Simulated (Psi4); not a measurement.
**GaH2O2 (SMILES [OH][Ga][OH]) at U-wB97X-V/def2-SVPD**

What is the vertical electron affinity of GaH2O2 at U-wB97X-V/def2-SVPD? 

The results are computed with Psi4 1.11.

## 1. The system as given

GaH2O2 has 5 atoms, charge 0, and is taken as a doublet. SMILES: `[OH][Ga][OH]`. Geometry: relaxed at PBE0-D4/def2-TZVP. This is one conformer, not always the lowest.

Bond lengths: O1–Ga2 1.804 Å, Ga2–O3 1.795 Å, O1–H4 0.960 Å, O3–H5 0.963 Å. Angles: O1–Ga2–O3 114.9°, Ga2–O1–H4 114.9°, Ga2–O3–H5 111.1°.

## 2. The energy at U-wB97X-V/def2-SVPD

Contents of job.json:

```json
{
 "schema_name": "qcschema_input",
 "schema_version": 1,
 "molecule": {
  "schema_name": "qcschema_molecule",
  "schema_version": 2,
  "symbols": ["O", "Ga", "O", "H", "H"],
  "geometry": [-0.7003325, 0.04081808, -2.40826697, -0.58902763, -1.42447555, 0.66820716, 1.16822869, 0.29271858, 3.00674324, -1.63914844, -0.87796676, -3.65945464, 1.85476619, 1.82963283, 2.31434758],
  "molecular_charge": 0,
  "molecular_multiplicity": 2,
  "fix_symmetry": "c1",
  "fix_com": true,
  "fix_orientation": true
 },
 "driver": "energy",
 "model": {
  "method": "wb97x-v",
  "basis": "def2-SVPD"
 },
 "keywords": {
  "reference": "uks",
  "puream": true,
  "e_convergence": 1e-09,
  "d_convergence": 1e-08,
  "scf_type": "pk",
  "dft_radial_points": 99,
  "dft_spherical_points": 590,
  "maxiter": 100
 }
}
```

On the command line:

```bash
$ psi4 --qcschema job.json -n 1 --memory 1600MB
```

stdout:

```text
[...]
  Running in c1 symmetry.
[...]
  Nuclear repulsion =  182.431292315846804
[...]
  Multiplicity = 2
[...]
  Nalpha       = 25
  Nbeta        = 24
[...]
    Number of basis functions: 100
[...]
   @UKS iter   1: -2074.35378705477160   -2.54598e+00   2.49197e-02 DIIS/ADIIS
[...]
   @UKS iter  15: -2075.94763367977930   -1.54614e-11   6.19330e-09 DIIS
[...]
   @S^2 Observed:                7.531561422E-01
[...]
    Orbital Energies [Eh]
    ---------------------
    Alpha Occupied:
       1A   -372.380555     2A    -45.961072     3A    -40.718843
       4A    -40.716850     5A    -40.715254     6A    -19.232345
       7A    -19.222775     8A     -5.625507     9A     -3.915787
      10A     -3.910267    11A     -3.906206    12A     -1.109815
      13A     -1.100195    14A     -0.968844    15A     -0.968136
      16A     -0.966688    17A     -0.960508    18A     -0.955074
      19A     -0.624645    20A     -0.588790    21A     -0.496324
      22A     -0.454651    23A     -0.446980    24A     -0.420446
      25A     -0.326658
    Alpha Virtual:
[...]
  @UKS Final Energy: -2075.94763367977930
   => Energetics <=
    Nuclear Repulsion Energy =            182.4312923158468038
    One-Electron Energy =               -3255.4867162315886162
    Two-Electron Energy =                1068.1119080993400985
    DFT Exchange-Correlation Energy =     -71.2082340995625600
    Empirical Dispersion Energy =           0.0000000000000000
    VV10 Nonlocal Energy =                  0.2041162361851455
    Total Energy =                      -2075.9476336797793010
[...]
 Multipole Moments:
 ------------------------------------------------------------------------------------
     Multipole            Electronic (a.u.)      Nuclear  (a.u.)        Total (a.u.)
 ------------------------------------------------------------------------------------
 L = 1.  Multiply by 2.5417464519 to convert [e a0] to [Debye]
 Dipole X            :         13.8946553          -14.3010693           -0.4064140
 Dipole Y            :         40.1039703          -40.5387827           -0.4348124
 Dipole Z            :        -24.6275537           24.1571251           -0.4704286
 Magnitude           :                                                    0.7586417
[...]
```

The result, in JSON:

```text
{
 "driver": "energy",
 "model": {
  "method": "wb97x-v",
  "basis": "def2-SVPD"
 },
 "success": true,
 "return_result": -2075.9476336797793,
 "properties": {
  "calcinfo_nbasis": 100,
  "calcinfo_nmo": 100,
  "calcinfo_nalpha": 25,
  "calcinfo_nbeta": 24,
  "calcinfo_natom": 5,
  "nuclear_repulsion_energy": 182.4312923158468,
  "return_energy": -2075.9476336797793,
  "scf_one_electron_energy": -3255.4867162315886,
  "scf_two_electron_energy": 1068.11190809934,
  "scf_vv10_energy": 0.2041162361851455,
  "scf_xc_energy": -71.20823409956256,
  "scf_dipole_moment": [-0.40641397566453996, -0.4348123818980696, -0.4704285923201823],
  "scf_total_energy": -2075.9476336797793,
  "scf_iterations": 15
 }
}
```

Wall time 2.4 min (1 thread of Intel Xeon Platinum 8175M at 2.50GHz (Skylake/Cascade Lake), shared host); peak memory 0.86 GiB.

## 3. The singlet anion, same level

Contents of input.in:

```
memory 1.6 GB

molecule molecule1 {
  -1 1
  O     -0.70033250     0.04081808    -2.40826697
  Ga    -0.58902763    -1.42447555     0.66820716
  O      1.16822869     0.29271858     3.00674324
  H     -1.63914844    -0.87796676    -3.65945464
  H      1.85476619     1.82963283     2.31434758
  units au
  symmetry c1
  no_reorient
  no_com
}

set basis def2-SVPD
set puream true
set e_convergence 1e-09
set d_convergence 1e-08
set scf_type pk
set dft_radial_points 99
set dft_spherical_points 590

energy_value, wavefunction = energy('wb97x-v', return_wfn=True)
```

On the command line:

```bash
$ psi4 -n 1 input.in input.out
```

input.out:

```text
[...]
  Running in c1 symmetry.
[...]
  Nuclear repulsion =  182.431292315846804
[...]
  Multiplicity = 1
[...]
  Nalpha       = 25
  Nbeta        = 25
[...]
    Number of basis functions: 100
[...]
   @RKS iter   1: -2074.14347120094044   -2.33567e+00   2.56940e-02 DIIS/ADIIS
[...]
   @RKS iter  14: -2076.00564499991833   -1.45519e-11   5.92849e-09 DIIS
[...]
    Orbital Energies [Eh]
    ---------------------
    Doubly Occupied:
       1A   -372.117203     2A    -45.698945     3A    -40.456345
       4A    -40.454322     5A    -40.453525     6A    -19.016393
       7A    -19.012736     8A     -5.362418     9A     -3.651708
      10A     -3.645935    11A     -3.645393    12A     -0.895994
      13A     -0.888319    14A     -0.705527    15A     -0.704660
      16A     -0.704079    17A     -0.701877    18A     -0.697700
      19A     -0.408905    20A     -0.379638    21A     -0.279004
      22A     -0.247667    23A     -0.240559    24A     -0.216933
      25A     -0.062998
[...]
  @RKS Final Energy: -2076.00564499991833
   => Energetics <=
    Nuclear Repulsion Energy =            182.4312923158468038
    One-Electron Energy =               -3267.2082396874675396
    Two-Electron Energy =                1079.8630766891028543
    DFT Exchange-Correlation Energy =     -71.2979869674020250
    Empirical Dispersion Energy =           0.0000000000000000
    VV10 Nonlocal Energy =                  0.2062126500011582
    Total Energy =                      -2076.0056449999183315
[...]
 Multipole Moments:
 ------------------------------------------------------------------------------------
     Multipole            Electronic (a.u.)      Nuclear  (a.u.)        Total (a.u.)
 ------------------------------------------------------------------------------------
 L = 1.  Multiply by 2.5417464519 to convert [e a0] to [Debye]
 Dipole X            :         14.7985653          -14.3010693            0.4974961
 Dipole Y            :         42.0240721          -40.5387827            1.4852894
 Dipole Z            :        -25.2258114           24.1571251           -1.0686864
 Magnitude           :                                                    1.8962272
[...]
```

It took 2 min on 1 thread of Intel Xeon Platinum 8175M at 2.50GHz (Skylake/Cascade Lake), shared host; peak memory 0.86 GiB.

## 4. What came out

Level: U-wB97X-V/def2-SVPD.

| quantity | value |
| --- | --- |
| doublet GaH2O2: total energy | -2075.94763 Eh |
| doublet GaH2O2: dipole moment | 1.93 D |
| doublet GaH2O2: HOMO energy (highest over α and β) | -8.89 eV |
| doublet GaH2O2: LUMO energy (lowest over α and β) | -1.48 eV |
| doublet GaH2O2: ⟨S²⟩ | 0.753 |
| singlet anion: total energy | -2076.00564 Eh |
| singlet anion: HOMO energy | -1.71 eV |
| singlet anion: LUMO energy | 5.67 eV |
| singlet anion: HOMO–LUMO gap (to an unbound level, set by the basis) | 7.39 eV |
| vertical electron affinity (to the singlet anion) | 1.579 eV |

At fixed nuclei the extra electron is bound by 1.58 eV (152 kJ/mol).
